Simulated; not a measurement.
The system is Ba2Tl5V3O12.

```
Ba V Tl O
1.0
     6.54548    0.00000    0.00000
     0.00000    6.54548    0.00000
     0.00000    0.00000   13.57484
Ba V Tl O
2 3 5 12
Direct
  0.50000 0.00000 0.56322
  0.00000 0.50000 0.43678
  0.00000 0.00000 0.50000
  0.00000 0.00000 0.00000
  0.50000 0.50000 0.50000
  0.50000 0.00000 0.02980
  0.00000 0.50000 0.68840
  0.00000 0.50000 0.97020
  0.50000 0.00000 0.31160
  0.50000 0.50000 0.00000
  0.81622 0.88853 0.42632
  0.88853 0.18378 0.57368
  0.11147 0.81622 0.57368
  0.18378 0.11147 0.42632
  0.82276 0.85849 0.93300
  0.85849 0.17724 0.06700
  0.14151 0.82276 0.06700
  0.17724 0.14151 0.93300
  0.68323 0.61113 0.57410
  0.61113 0.31677 0.42590
  0.38887 0.68323 0.42590
  0.31677 0.38887 0.57410
```

The cell was built by a generator and needn't be a form met in nature.

| Item | Value |
| --- | --- |
| Program | unnamed code |
| Task | relaxation of cell and atoms |
| Functional | r2SCAN |
| Dispersion | D4 |
| Potentials or basis | built-in PAW |
| Cutoff | 500 eV (not typed: the program's choice for these potentials) |
| k mesh | 3 × 3 × 2 |
| Occupations | fermi-dirac, width 0.05 eV |
| Spin | collinear spin, ferromagnetic start |
| Starting moments | [0.0, 0.0, 2.0, 2.0, 2.0, 0.0, 0.0, 0.0, 0.0, 0.0, 0.0, 0.0, 0.0, 0.0, 0.0, 0.0, 0.0, 0.0, 0.0, 0.0, 0.0, 0.0] μB |

At the start: volume 26.44 Å³/atom.

Question: Where does the relaxation end?

Answer: It ends after 13 steps and the volume is 20.76 Å³/atom (-21.5 %); space group P-4 (No. 81, to 0.05 Å); moment 0.00 μB per cell.

Step by step:
```csv
step,energy change (eV),largest force (eV/Å),volume (Å³)
1,0.0000,0.4437,581.59
2,-0.0370,0.4161,535.45
3,-0.1529,0.2110,542.87
4,-0.1580,0.3130,539.46
5,-0.2282,0.0842,517.84
6,-0.2710,0.0614,504.71
7,-0.3314,0.1055,487.28
8,-0.3852,0.1586,474.07
9,-0.4364,0.1078,462.01
10,-0.4562,0.0879,457.75
11,-0.4588,0.0650,457.14
12,-0.4597,0.0015,456.77
13,-0.4307,0.0039,456.77
```

Final structure:
```cif
data_structure
_symmetry_space_group_name_H-M 'P 1'
_symmetry_Int_Tables_number 1
_cell_length_a 6.4795
_cell_length_b 6.4795
_cell_length_c 10.8798
_cell_angle_alpha 90.000
_cell_angle_beta 90.000
_cell_angle_gamma 90.000
_cell_volume 456.77
loop_
_atom_site_label
_atom_site_type_symbol
_atom_site_fract_x
_atom_site_fract_y
_atom_site_fract_z
_atom_site_occupancy
Ba1 Ba 0.50000 0.00000 0.57950 1
Ba2 Ba 0.00000 0.50000 0.42050 1
V1 V 0.00000 0.00000 0.50000 1
V2 V 0.00000 0.00000 0.00000 1
V3 V 0.50000 0.50000 0.50000 1
Tl1 Tl 0.50000 0.00000 0.95598 1
Tl2 Tl 0.00000 0.50000 0.73021 1
Tl3 Tl 0.00000 0.50000 0.04402 1
Tl4 Tl 0.50000 0.00000 0.26979 1
Tl5 Tl 0.50000 0.50000 0.00000 1
O1 O 0.81549 0.88717 0.40947 1
O2 O 0.88717 0.18451 0.59053 1
O3 O 0.11283 0.81549 0.59053 1
O4 O 0.18451 0.11283 0.40947 1
O5 O 0.85649 0.82161 0.91910 1
O6 O 0.82161 0.14351 0.08090 1
O7 O 0.17839 0.85649 0.08090 1
O8 O 0.14351 0.17839 0.91910 1
O9 O 0.68354 0.61056 0.59212 1
O10 O 0.61056 0.31646 0.40788 1
O11 O 0.38944 0.68354 0.40788 1
O12 O 0.31646 0.38944 0.59212 1
```

Caveat: the magnetic or orbital state may not be the lowest; the volume moved by over 15 %; the plane-wave basis is chosen anew once the cell has moved, so the energies of steps on either side of that aren't comparable; the PAW data sets come from PBE, with cores solved anew for the run's functional, which leaves a small shift of forces and pressure; the starting moments weren't kept.

Cost: the r2SCAN+D4 cell relaxation behind this (22 atoms in its input) took 8.4 min of wall time on 8 threads of Intel Xeon at 2.6 GHz (Ice Lake), with a peak memory of 4.5 GiB. Launch command: `dft run input.yaml --threads 8 --pin off --max-ram 20480MiB --backend cpu --events-out ev --progress --plain --runs-dir out`. The host was shared with other jobs. The program was a development build.
